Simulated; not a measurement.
# ZrSb3: which structure is lowest

Aim: relax 2 candidate structures of ZrSb3 by the same steps and rank them by energy.

Computed with an electronic-structure code (DFT PBE, scalar-relativistic, plane waves, PAW, unless a step's input says otherwise).

## (1) Starting point

It takes space group Pm-3m (No. 221, cubic). The conventional cell has a = 4.604 Å, b = 4.604 Å, c = 4.604 Å, α = 90.00°, β = 90.00°, γ = 90.00°. Around Zr (site symmetry m-3m) lie 12 Sb at 3.26 Å. Sb (site symmetry 4/mmm) has 4 Zr at 3.26 Å and 8 Sb at 3.26 Å as nearest neighbours.

As a file:

```cif
data_structure
_symmetry_space_group_name_H-M 'P 1'
_symmetry_Int_Tables_number 1
_cell_length_a 4.6039
_cell_length_b 4.6039
_cell_length_c 4.6039
_cell_angle_alpha 90.000
_cell_angle_beta 90.000
_cell_angle_gamma 90.000
_cell_volume 97.58
loop_
_atom_site_label
_atom_site_type_symbol
_atom_site_fract_x
_atom_site_fract_y
_atom_site_fract_z
_atom_site_occupancy
Zr1 Zr 0.00000 0.00000 0.00000 1
Sb1 Sb 0.00000 0.50000 0.50000 1
Sb2 Sb 0.50000 0.00000 0.50000 1
Sb3 Sb 0.50000 0.50000 0.00000 1
```

This is candidate A: Cu3Au (L1_2) type (Pm-3m, No. 221).

## (2) A first look at the start (candidate A)

input.yaml reads:

```yaml
crystal:
  lattice:
    - [4.6038668656, 0.0, 0.0]
    - [0.0, 4.6038668656, 0.0]
    - [0.0, 0.0, 4.6038668656]
  atoms:
    - { symbol: Zr, position: [0.0, 0.0, 0.0] }
    - { symbol: Sb, position: [0.0, 0.5, 0.5] }
    - { symbol: Sb, position: [0.5, 0.0, 0.5] }
    - { symbol: Sb, position: [0.5, 0.5, 0.0] }
basis:
  ecutwfc: 420
kpoints:
  mp_grid: { grid: [4, 4, 4] }
hamiltonian:
  xc: pbe
scf:
  occupations: { method: gaussian, width: 0.1 }
  lower_state_search: "off"
output:
  forces: true
  stress: true
  eigenvalues: true
```

Command:

```console
$ dft run input.yaml --threads 1 --pin off --max-ram 2560MiB --backend cpu --events-out ev --progress --plain --runs-dir out
```

What it wrote, shortened:

```text
Warning: RAYON_NUM_THREADS=1 ignored (pool sized by the plan → 1); use --threads N
[...]
Pseudopotentials: kind: paw
Pseudopotential: Zr, paw, valence charge 12, recommended cutoff 420 eV (normal), Zr.paw
Pseudopotential: Sb, paw, valence charge 15, recommended cutoff 420 eV (normal), Sb.paw
Functional definition: PBE
[...]
Crystal: 4 atoms, lattice volume = 97.582 Å³
Basis set: ecut = 420 eV, 1935 PW (Γ), exchange–correlation on 64×64×64 points (8 copies of the dense FFT grid, shifted against one another)
Bands: 35, of which v1, the nominal top of the filled ones, is band 29 counted from 1 (28 counted from 0)
Symmetry: 48 space group operations
Space group: Pm-3m (ITA 221), of the structure as read, at distance tolerance 4.6e-5 Å
[...]
SCF converged after 7 iterations
Free energy (F): -23637.084020 eV
[...]
E sigma→0 (E₀):  -23637.076605 eV
Entropy (-TS):   -0.014831 eV (-3.708 meV/atom)
Fermi energy:    13.610610 eV
[...]
--- Forces (eV/Å), atoms counted from 1 ---
  atom   1  Zr    -0.00000000    -0.00000000    -0.00000000
  atom   2  Sb     0.00000000     0.00000000    -0.00000000
  atom   3  Sb     0.00000000    -0.00000000     0.00000000
  atom   4  Sb     0.00000000     0.00000000     0.00000000
[...]
--- Stress (GPa, compression-positive) ---
        3.051566      -0.000000       0.000000
       -0.000000       3.051566       0.000000
        0.000000       0.000000       3.051566
  P = ⅓ Tr σ = 3.0516 GPa (30.516 kbar)
--- Band table (eV; the first three rows and the last of 10) ---
[...]
```

Wall time 2.9 s (1 thread of Arm Neoverse V2, shared host); peak memory 0.35 GiB.

Read-out: pressure 3.1 GPa, largest force 0.00 eV/Å, gap on this mesh none (metal). By this gap the next run takes a mesh of 10×10×10.

## (3) The relaxation (candidate A)

Changes to input.yaml since step 2:

```diff
@@ -13,3 +13,3 @@
 kpoints:
-  mp_grid: { grid: [4, 4, 4] }
+  mp_grid: { grid: [10, 10, 10] }
 hamiltonian:
@@ -18,3 +18,2 @@
   occupations: { method: gaussian, width: 0.1 }
-  lower_state_search: "off"
 output:
@@ -23 +22,6 @@
   eigenvalues: true
+relax:
+  adjacent_minimum: "off"
+  f_tol: 0.01
+  max_steps: 80
+  cell: { stress_tol: 0.05 }
```

Command:

```console
$ dft run input.yaml --threads 1 --pin off --max-ram 2560MiB --backend cpu --events-out ev --progress --plain --runs-dir out
```

What it wrote:

```text
Warning: RAYON_NUM_THREADS=1 ignored (pool sized by the plan → 1); use --threads N
Engine: dft, aarch64-unknown-linux-gnu
[... 4 set-up lines as earlier in the session ...]
  parameter kappa = 0.804
  parameter beta = 0.06672455060314922
  exchange = pbe_x(kappa = kappa, mu = beta*pi^2/3)
  correlation = pbe_c(beta = beta)
Crystal: 4 atoms, lattice volume = 97.582 Å³
Basis set: ecut = 420 eV, 1935 PW (Γ), exchange–correlation on 64×64×64 points (8 copies of the dense FFT grid, shifted against one another)
Bands: 35, of which v1, the nominal top of the filled ones, is band 29 counted from 1 (28 counted from 0)
[... 2 set-up lines as earlier in the session ...]
k-points: 56 of 1000
Non-local potential: Zr, projectors of the file, l = 0: 3, l = 1: 2, l = 2: 2, l = 3: 2
Non-local potential: Sb, projectors of the file, l = 0: 2, l = 1: 2, l = 2: 2, l = 3: 2
PAW form: soft (Blöchl's): semilocal exchange-correlation on the pseudo side does not see the compensation charge
PAW one-centre angular grid: Zr, 590 points (default); XC on 64 Gauss nodes
PAW one-centre angular grid: Sb, 590 points (default); XC on 64 Gauss nodes
Initial density: superposition of atomic densities (neutral atoms: chi_scale 0, normalization atom), corrected by the library's trained network
Initial wavefunctions: pseudopotential atomic-orbital guess
Functional: x = pbe(κ = 0.804, μ = 0.2195149727645171), c = pbe(β = 0.06672455060314922)
SCF iter   1: F=—  HF=-23637.073776 eV  |F-HF|=—  |Δ(HF+E_count)|=         —  Δρ=1.74e-3  dr2=5.56e-3  ethr=1.77e-3  ⟨swp⟩=6.9  Hψ=8188  notcnv=0
preconditioner: auto → Kerker (q_TF=auto, 2.494 Å⁻¹)  [metal: Δε(μ)=0.007 eV  Ē_g=6.688 eV  σ=0.100 eV  W_gap=0.04  n_scr=26 (ndim 8)  ℏωp=16.4 eV  f_vac=0.000  D(μ)=3.03/eV (n_scr^D=26)]
SCF iter   2: F=—  HF=-23637.071648 eV  |F-HF|=—  |Δ(HF+E_count)|=   2.13e-3  Δρ=1.16e-3  dr2=1.36e-3  ethr=9.75e-6  ⟨swp⟩=2.0  Hψ=3823  notcnv=0  defer=1
SCF iter   3: F=—  HF=-23637.071868 eV  |F-HF|=—  |Δ(HF+E_count)|=   2.20e-4  Δρ=3.63e-4  dr2=1.44e-4  ethr=2.39e-6  ⟨swp⟩=2.6  Hψ=3104  notcnv=0  defer=1
SCF iter   4: F=—  HF=-23637.071854 eV  |F-HF|=—  |Δ(HF+E_count)|=   1.39e-5  Δρ=1.58e-4  dr2=4.22e-5  ethr=2.53e-7  ⟨swp⟩=3.0  Hψ=3601  notcnv=0  defer=1
SCF iter   5: F=—  HF=-23637.071828 eV  |F-HF|=—  |Δ(HF+E_count)|=   2.54e-5  Δρ=6.91e-5  dr2=3.60e-6  ethr=7.40e-8  ⟨swp⟩=1.9  Hψ=2032  notcnv=0  defer=1
SCF iter   6: F=-23637.071828 eV  HF=-23637.071828 eV  |F-HF|=6.17e-9  |Δ(HF+E_count)|=   2.54e-7  Δρ=8.73e-6  dr2=7.45e-8  ethr=1.75e-10  ⟨swp⟩=6.7  Hψ=9895  notcnv=0
SCF 1 converged in 6 iterations: F = -23637.071828 eV  dr2 = 7.45e-8
relax step   1: F+E_penalty+E_count = -23637.07182798 eV  Δ(F+E_penalty+E_count) = +0.000e0 eV  max|allowed force component| = 4.733e-29 eV/Å  Δτ_max = 0.0000 Å  P = +3.164 GPa  Ω = 97.582 Å³  (6 SCF iters, dr2 threshold 1.00e-7 eV, accepted)
Crystal: 4 atoms, lattice volume = 105.430 Å³
Basis set: ecut = 420 eV, 2103 PW (Γ), exchange–correlation on 64×64×64 points (8 copies of the dense FFT grid, shifted against one another)
Initial density: handed on by an earlier stage of this run
Initial wavefunctions: those handed on with the density
iter 1 solved again at ethr=3.31e-4 eV; its pass at ethr=3.10e-3 eV (dr2=1.89e-1 eV) is discarded
SCF iter   1: F=—  HF=-23637.107424 eV  |F-HF|=—  |Δ(HF+E_count)|=         —  Δρ=6.70e-3  dr2=1.92e-1  ethr=3.31e-4  ⟨swp⟩=1.0  Hψ=9765  notcnv=0
preconditioner: auto → Kerker (q_TF=auto, 2.463 Å⁻¹)  [metal: Δε(μ)=0.016 eV  Ē_g=6.419 eV  σ=0.100 eV  W_gap=0.09  n_scr=26 (ndim 8)  ℏωp=15.8 eV  f_vac=0.000  D(μ)=2.53/eV (n_scr^D=18)]
SCF iter   2: F=—  HF=-23637.080545 eV  |F-HF|=—  |Δ(HF+E_count)|=   2.69e-2  Δρ=1.85e-3  dr2=1.22e-2  ethr=3.31e-4  ⟨swp⟩=2.0  Hψ=2384  notcnv=0
SCF iter   3: F=—  HF=-23637.078786 eV  |F-HF|=—  |Δ(HF+E_count)|=   1.76e-3  Δρ=9.24e-4  dr2=2.11e-3  ethr=2.13e-5  ⟨swp⟩=1.7  Hψ=2046  notcnv=0
SCF iter   4: F=—  HF=-23637.078196 eV  |F-HF|=—  |Δ(HF+E_count)|=   5.90e-4  Δρ=2.27e-4  dr2=1.41e-4  ethr=3.70e-6  ⟨swp⟩=2.0  Hψ=3556  notcnv=0
SCF iter   5: F=—  HF=-23637.078183 eV  |F-HF|=—  |Δ(HF+E_count)|=   1.33e-5  Δρ=8.19e-5  dr2=1.25e-5  ethr=2.47e-7  ⟨swp⟩=2.1  Hψ=2287  notcnv=0
SCF iter   6: F=—  HF=-23637.078181 eV  |F-HF|=—  |Δ(HF+E_count)|=   2.00e-6  Δρ=2.86e-5  dr2=1.72e-6  ethr=2.19e-8  ⟨swp⟩=2.3  Hψ=2852  notcnv=0
SCF iter   7: F=-23637.078181 eV  HF=-23637.078181 eV  |F-HF|=1.31e-7  |Δ(HF+E_count)|=   6.82e-8  Δρ=8.87e-6  dr2=1.67e-7  ethr=7.02e-10  ⟨swp⟩=6.5  Hψ=7661  notcnv=0
SCF 2 converged in 7 iterations: F = -23637.078181 eV  dr2 = 1.67e-7
relax step   2: F+E_penalty+E_count = -23637.07818080 eV  Δ(F+E_penalty+E_count) = -6.353e-3 eV  max|allowed force component| = 3.852e-29 eV/Å  Δτ_max = 0.0000 Å  P = -2.457 GPa  Ω = 105.430 Å³  energy of the carried Pulay correction = -1.752e-3 eV  (7 SCF iters, dr2 threshold 4.00e-7 eV, accepted)
Crystal: 4 atoms, lattice volume = 101.849 Å³
iter 1 solved again at ethr=5.58e-5 eV; its pass at ethr=3.10e-3 eV (dr2=3.18e-2 eV) is discarded
SCF iter   1: F=—  HF=-23637.114026 eV  |F-HF|=—  |Δ(HF+E_count)|=         —  Δρ=2.82e-3  dr2=3.20e-2  ethr=5.58e-5  ⟨swp⟩=1.0  Hψ=10343  notcnv=0
preconditioner: auto → Kerker (q_TF=auto, 2.477 Å⁻¹)  [metal: Δε(μ)=0.020 eV  Ē_g=6.471 eV  σ=0.100 eV  W_gap=0.11  n_scr=26 (ndim 8)  ℏωp=16.0 eV  f_vac=0.000  D(μ)=3.07/eV (n_scr^D=26)]
SCF iter   2: F=—  HF=-23637.109535 eV  |F-HF|=—  |Δ(HF+E_count)|=   4.49e-3  Δρ=7.80e-4  dr2=2.04e-3  ethr=5.58e-5  ⟨swp⟩=1.8  Hψ=2081  notcnv=0
SCF iter   3: F=—  HF=-23637.109226 eV  |F-HF|=—  |Δ(HF+E_count)|=   3.10e-4  Δρ=3.93e-4  dr2=3.98e-4  ethr=3.57e-6  ⟨swp⟩=1.7  Hψ=2029  notcnv=0
SCF iter   4: F=—  HF=-23637.109096 eV  |F-HF|=—  |Δ(HF+E_count)|=   1.30e-4  Δρ=8.60e-5  dr2=1.60e-5  ethr=6.99e-7  ⟨swp⟩=2.0  Hψ=2656  notcnv=0
SCF iter   5: F=—  HF=-23637.109094 eV  |F-HF|=—  |Δ(HF+E_count)|=   2.18e-6  Δρ=2.55e-5  dr2=9.51e-7  ethr=2.81e-8  ⟨swp⟩=2.0  Hψ=2389  notcnv=0
SCF iter   6: F=-23637.109094 eV  HF=-23637.109094 eV  |F-HF|=4.60e-8  |Δ(HF+E_count)|=   1.04e-7  Δρ=9.85e-6  dr2=1.45e-7  ethr=7.02e-10  ⟨swp⟩=6.2  Hψ=7433  notcnv=0
SCF 3 converged in 6 iterations: F = -23637.109094 eV  dr2 = 1.45e-7
relax step   3: F+E_penalty+E_count = -23637.10909379 eV  Δ(F+E_penalty+E_count) = -3.091e-2 eV  max|allowed force component| = 8.480e-30 eV/Å  Δτ_max = 0.0000 Å  P = -0.170 GPa  Ω = 101.849 Å³  energy of the carried Pulay correction = -9.700e-4 eV  (6 SCF iters, dr2 threshold 4.00e-7 eV, accepted)
Crystal: 4 atoms, lattice volume = 101.593 Å³
iter 1 solved again at ethr=2.86e-7 eV; its pass at ethr=3.10e-3 eV (dr2=1.63e-4 eV) is discarded
SCF iter   1: F=—  HF=-23637.109321 eV  |F-HF|=—  |Δ(HF+E_count)|=         —  Δρ=2.10e-4  dr2=1.77e-4  ethr=2.86e-7  ⟨swp⟩=2.8  Hψ=9110  notcnv=0
preconditioner: auto → Kerker (q_TF=auto, 2.478 Å⁻¹)  [metal: Δε(μ)=0.020 eV  Ē_g=6.511 eV  σ=0.100 eV  W_gap=0.11  n_scr=26 (ndim 8)  ℏωp=16.1 eV  f_vac=0.000  D(μ)=2.90/eV (n_scr^D=18)]
SCF iter   2: F=—  HF=-23637.109302 eV  |F-HF|=—  |Δ(HF+E_count)|=   1.85e-5  Δρ=5.92e-5  dr2=1.17e-5  ethr=2.86e-7  ⟨swp⟩=1.8  Hψ=2111  notcnv=0
SCF iter   3: F=—  HF=-23637.109280 eV  |F-HF|=—  |Δ(HF+E_count)|=   2.22e-5  Δρ=2.88e-5  dr2=2.31e-6  ethr=2.06e-8  ⟨swp⟩=1.6  Hψ=2021  notcnv=0
SCF iter   4: F=—  HF=-23637.109279 eV  |F-HF|=—  |Δ(HF+E_count)|=   6.46e-7  Δρ=7.04e-6  dr2=1.18e-7  ethr=4.06e-9  ⟨swp⟩=2.0  Hψ=2507  notcnv=0
SCF iter   5: F=-23637.109279 eV  HF=-23637.109279 eV  |F-HF|=4.26e-9  |Δ(HF+E_count)|=   2.24e-8  Δρ=2.68e-6  dr2=1.01e-8  ethr=1.27e-10  ⟨swp⟩=4.2  Hψ=6024  notcnv=0
SCF 4 converged in 5 iterations: F = -23637.109279 eV  dr2 = 1.01e-8
relax step   4: F+E_penalty+E_count = -23637.10927943 eV  Δ(F+E_penalty+E_count) = -1.856e-4 eV  max|allowed force component| = 1.168e-29 eV/Å  Δτ_max = 0.0000 Å  P = +0.010 GPa  Ω = 101.593 Å³  energy of the carried Pulay correction = -9.129e-4 eV  (5 SCF iters, dr2 threshold 7.23e-8 eV, accepted)
Initial wavefunctions: pseudopotential atomic-orbital guess (no wavefunctions were taken with the density)
iter 1 solved again at ethr=2.40e-7 eV; its pass at ethr=3.10e-3 eV (dr2=1.37e-4 eV) is discarded
SCF iter   1: F=—  HF=-23637.110135 eV  |F-HF|=—  |Δ(HF+E_count)|=         —  Δρ=4.22e-5  dr2=2.29e-7  ethr=2.40e-7  ⟨swp⟩=3.0  Hψ=12653  notcnv=0
preconditioner: auto → Kerker (q_TF=auto, 2.478 Å⁻¹)  [metal: Δε(μ)=0.017 eV  Ē_g=6.513 eV  σ=0.100 eV  W_gap=0.09  n_scr=26 (ndim 8)  ℏωp=16.1 eV  f_vac=0.000  D(μ)=2.89/eV (n_scr^D=18)]
SCF iter   2: F=—  HF=-23637.110121 eV  |F-HF|=—  |Δ(HF+E_count)|=   1.40e-5  Δρ=2.16e-5  dr2=5.61e-8  ethr=4.02e-10  ⟨swp⟩=2.7  Hψ=3632  notcnv=0
SCF iter   3: F=—  HF=-23637.110121 eV  |F-HF|=—  |Δ(HF+E_count)|=   4.01e-7  Δρ=2.31e-6  dr2=1.82e-9  ethr=9.85e-11  ⟨swp⟩=3.0  Hψ=3693  notcnv=0
SCF iter   4: F=—  HF=-23637.110121 eV  |F-HF|=—  |Δ(HF+E_count)|=   3.08e-9  Δρ=4.80e-7  dr2=4.27e-10  ethr=3.19e-12  ⟨swp⟩=2.5  Hψ=3273  notcnv=0
SCF iter   5: F=-23637.110121 eV  HF=-23637.110121 eV  |F-HF|=1.46e-11  |Δ(HF+E_count)|=    0.00e0  Δρ=1.48e-7  dr2=3.49e-11  ethr=1.00e-12  ⟨swp⟩=3.9  Hψ=6741  notcnv=0
SCF 5 converged in 5 iterations: F = -23637.110121 eV  dr2 = 3.49e-11
relax step   5: F+E_penalty+E_count = -23637.11012127 eV  Δ(F+E_penalty+E_count) = -8.418e-4 eV  max|allowed force component| = 1.101e-29 eV/Å  Δτ_max = 0.0000 Å  P = +0.004 GPa  Ω = 101.593 Å³  stress off target by 4.45e-3 GPa  SCF on the basis re-selected at this cell (its energy is not comparable with the rows above)  (5 SCF iters)
basis re-selected at this cell: Δ(F+E_penalty+E_count) = -8.418e-4 eV, ΔP = -0.006 GPa vs the last step (what re-selecting the basis moved, of the pressure what is left beyond the Pulay correction that the steps carried, after the strain that the cell walked since its last selection, with what the two solves' SCF thresholds leave and, on support functions, any second-order correction that the steps lacked; it is no measure of the basis error at this ecutwfc). This SCF's stress stands 4.45e-3 GPa from its target on what of the cell is left free (relax.cell.stress_tol is 5.00e-2 GPa) and its largest allowed force component is 1.10e-29 eV/Å (relax.f_tol is 1.00e-2 eV/Å): within both
SCF converged after 5 iterations
Free energy (F): -23637.110121 eV
Harris-Foulkes:  -23637.110121 eV  (|F-HF|=1.46e-11)
Internal energy: -23637.095675 eV  (E = F + TS)
E sigma→0 (E₀):  -23637.102898 eV
Entropy (-TS):   -0.014446 eV (-3.612 meV/atom)
Fermi energy:    12.992124 eV
--- Per-component energies (eV) ---
  E_band       = -501.438908
  E_kinetic    = 952.753716
  E_local      = -4881.932696  (includes V_loc(G=0)·N_el)
  E_nonlocal   = 1166.852742
  E_hartree    = 2151.643046
  E_xc         = -577.454367
  E_vxc        = -480.362090  (∫ρ·V_xc dr)
  E_paw        = -16679.235973  (= ΣΔE_a)
  E_vpaw       = -1562.036735  (= ΣTr[D̂ρ^β])
  E_aug_tail   = 0.000020  (compensation charges beyond the density's cutoff)
  E_ewald      = -5769.722163
  E_smearing   = -0.014446  (= −TS)
  E_closure    = -0.000000  (closes the sum)
  Σ components = -23637.110121   (vs F -23637.110121, Δ=0.00e0)
--- Forces (eV/Å), atoms counted from 1 ---
  atom   1  Zr     0.00000000    -0.00000000     0.00000000
  atom   2  Sb    -0.00000000     0.00000000     0.00000000
  atom   3  Sb     0.00000000    -0.00000000     0.00000000
  atom   4  Sb     0.00000000    -0.00000000    -0.00000000
  max |Σ_I F_I| component: 1.49e-29 eV/Å
--- Stress (GPa, compression-positive) ---
        0.004448       0.000000       0.000000
        0.000000       0.004448      -0.000000
        0.000000      -0.000000       0.004448
  P = ⅓ Tr σ = 0.0044 GPa (0.044 kbar)
--- Band table (eV; the first three rows and the last of 56) ---
  k-point 0: bands = ["-37.1552", "-16.3757", "-16.3657", "-16.3657", "-16.3657", "-16.2973", "-16.2973", "-16.2468", "-16.2468", "-16.2282", "-16.2282", "-16.2282", "-16.2271", "-16.2271", "-16.2271", "-16.1715", "-15.1497", "-15.1497", "-15.1497", "0.2435", "5.2420", "5.2420", "8.4690", "8.4690", "8.4690", "12.8455", "12.8455", "12.8455", "13.0970", "13.1654", "13.1654", "13.2147", "13.2147", "13.2147", "15.7649"]
  k-point 1: bands = ["-37.1551", "-16.3743", "-16.3655", "-16.3625", "-16.3625", "-16.2991", "-16.2973", "-16.2467", "-16.2451", "-16.2318", "-16.2318", "-16.2282", "-16.2280", "-16.2280", "-16.2274", "-16.1731", "-15.1502", "-15.1484", "-15.1484", "0.3107", "4.9566", "5.2770", "8.5039", "8.5039", "8.7073", "12.1612", "12.3523", "12.3523", "12.8573", "13.1903", "13.3640", "13.7964", "13.7964", "14.2570", "15.4038"]
  k-point 2: bands = ["-37.1551", "-16.3703", "-16.3649", "-16.3532", "-16.3532", "-16.3041", "-16.2971", "-16.2465", "-16.2420", "-16.2420", "-16.2404", "-16.2302", "-16.2302", "-16.2282", "-16.2279", "-16.1776", "-15.1513", "-15.1450", "-15.1450", "0.5091", "4.3043", "5.3742", "8.5997", "8.5997", "9.2466", "11.2460", "11.8330", "11.8330", "12.8889", "13.2693", "14.0996", "14.4191", "14.4191", "14.6074", "15.2509"]
  k-point 55: bands = ["-37.1545", "-16.3439", "-16.3439", "-16.3439", "-16.3056", "-16.3056", "-16.3056", "-16.2904", "-16.2904", "-16.2904", "-16.2600", "-16.2146", "-16.2146", "-16.1945", "-16.1945", "-16.1945", "-15.1583", "-15.1583", "-15.1583", "3.4518", "3.4518", "3.4518", "6.6234", "7.9775", "7.9775", "7.9775", "12.4527", "13.7542", "13.7542", "14.2210", "14.2210", "14.2210", "16.7647", "16.7647", "16.7647"]
--- Relaxed structure (4 steps of the walk, 4 accepted, 1 SCFs on fresh bases) ---
  F+E_penalty+E_count = -23637.11012127 eV   max|allowed force component| = 1.101e-29 eV/Å   (the final SCF, on the basis selected at the relaxed cell)
  cell:  # Å, volume = 101.5927 Å³
    - [4.66610157411233, 1.2438297557500899e-34, -4.493836536903549e-34]
    - [-2.6080301330243816e-34, 4.66610157411233, 3.2098832406453924e-35]
    - [9.62964972193618e-34, 3.2098832406453924e-35, 4.66610157411233]
  atoms:
    - { symbol: Zr, position: [2.6145547870523294e-35, 1.252807502128533e-36, -8.715182623596276e-37] }
    - { symbol: Sb, position: [-8.715182623552692e-36, 0.5, 0.5] }
    - { symbol: Sb, position: [0.5, -9.259881537367001e-37, 0.5] }
    - { symbol: Sb, position: [0.5, 0.5, -8.715182623402044e-37] }
```

Run time: 55 s. Hardware: 1 thread of Arm Neoverse V2, shared host; peak memory 0.45 GiB.

Step by step:

```csv
step,E - E(step 1) (eV/cell),largest force component (eV/Å),pressure (GPa),volume (Å³)
1,0.0000,0.0000,3.16,97.58
2,-0.0064,0.0000,-2.46,105.43
3,-0.0373,0.0000,-0.17,101.85
4,-0.0375,0.0000,0.01,101.59
5,-0.0383,0.0000,0.00,101.59
```

Step 1 is the start. Step 5 repeats the geometry before it on a plane-wave basis chosen anew for that cell, so its energy need not be comparable with the rows above.

|  | before | after | change |
| --- | --- | --- | --- |
| a (Å) | 4.604 | 4.666 | +1.4 % |
| b (Å) | 4.604 | 4.666 | +1.4 % |
| c (Å) | 4.604 | 4.666 | +1.4 % |
| volume (Å³/atom) | 24.40 | 25.40 | +4.1 % |
| shortest distance (Å) | 3.255 | 3.299 | +1.4 % |
| space group (0.01 Å) | Pm-3m | Pm-3m | same |

The run keeps the 48 symmetry operations of the start, so it could not have lowered the symmetry.

## (4) A run with other settings

Changes to input.yaml since step 3:

```diff
@@ -16,8 +16,10 @@
   xc: pbe
+  hubbard: { sites: [{ species: Zr, l: d, u_eff: 40.0 }] }
 scf:
   occupations: { method: gaussian, width: 0.1 }
+  max_iter: 80
 output:
   forces: true
+  eigenvalues: true
   stress: true
-  eigenvalues: true
 relax:
```

Command:

```console
$ dft run input.yaml --threads 1 --pin off --max-ram 2560MiB --backend cpu --events-out ev --progress --plain --runs-dir out
```

What it wrote, shortened:

```text
Warning: RAYON_NUM_THREADS=1 ignored (pool sized by the plan → 1); use --threads N
[...]
Zr: projections on atomic orbitals take those of the free atom [Ar 3d10] 4s2 4p6 4d2 5s2, of charge +0.00 (hamiltonian.pseudopotentials.projection_atoms); the dataset's partial waves leave at most 4.4e-6 of an orbital's norm unspanned inside its sphere
[...]
    - [-6.138901697734314e-33, 5.296995464443314, 7.703719777548943e-34]
    - [-1.79753461476142e-33, 7.703719777548943e-34, 5.296995464443315]
  atoms:
    - { symbol: Zr, position: [8.170483709545156e-36, 1.2596162387643953e-37, -1.4162171763225671e-36] }
    - { symbol: Sb, position: [-1.4053231980504164e-35, 0.49999999999999994, 0.5] }
    - { symbol: Sb, position: [0.49999999999999994, -3.0979750729433512e-37, 0.5] }
    - { symbol: Sb, position: [0.49999999999999994, 0.49999999999999994, 1.1983376107459068e-36] }
```

Wall time 2.9 min (1 thread of Arm Neoverse V2, shared host); peak memory 0.69 GiB.

## (5) Checking the result

The run converged and reported no error, with warnings (filled band counts differ across k points). Convergence says nothing about whether the input makes sense.

Look at the input: hamiltonian.hubbard.sites is [{species: Zr, l: d, u_eff: 40.0}]. A U of this value distorts the shell's occupations and the levels near the Fermi energy.

The way back: delete hamiltonian.hubbard.sites.

| run | ending | energy change | pressure (GPa) | gap (eV) | force (eV/Å) | cycles | time |
| --- | --- | --- | --- | --- | --- | --- | --- |
| step 3 | converged | 0 | 0.0 | 0.00 | 0.00 | - | 55 s |
| altered | converged | +3.58 eV/atom (U changed: no physical gain or loss) | 0.0 | 0.00 | 0.00 | - | 2.9 min |

Changing the Hubbard U moves the energy by +3.58 eV/atom, and the final volume goes from 101.59 to 148.62 Å³. The U term adds an energy of its own, so the shift says nothing about which run is better. Cost: 2.9 min against 55 s.

## (6) Candidate B: Ni3Sn (D0_19) type (P6_3/mmc, No. 194)

It takes space group P6_3/mmc (No. 194, hexagonal). The conventional cell has a = 6.630 Å, b = 6.630 Å, c = 5.321 Å, α = 90.00°, β = 90.00°, γ = 120.00°. Zr (site symmetry -6m2) has 12 Sb at 3.28 to 3.31 Å as nearest neighbours. Sb (site symmetry mm2) is surrounded by 4 Zr at 3.28 to 3.31 Å and 8 Sb at 3.28 to 3.32 Å.

```cif
data_structure
_symmetry_space_group_name_H-M 'P6_3/mmc'
_symmetry_Int_Tables_number 194
_cell_length_a 6.6297
_cell_length_b 6.6297
_cell_length_c 5.3213
_cell_angle_alpha 90.000
_cell_angle_beta 90.000
_cell_angle_gamma 120.000
_cell_volume 202.55
loop_
_atom_site_label
_atom_site_type_symbol
_atom_site_symmetry_multiplicity
_atom_site_Wyckoff_symbol
_atom_site_fract_x
_atom_site_fract_y
_atom_site_fract_z
_atom_site_occupancy
Zr1 Zr 2 c 0.33333 0.66667 0.25000 1
Sb1 Sb 6 h 0.83300 0.66600 0.25000 1
```

(Part 1 of 3 ends here.)
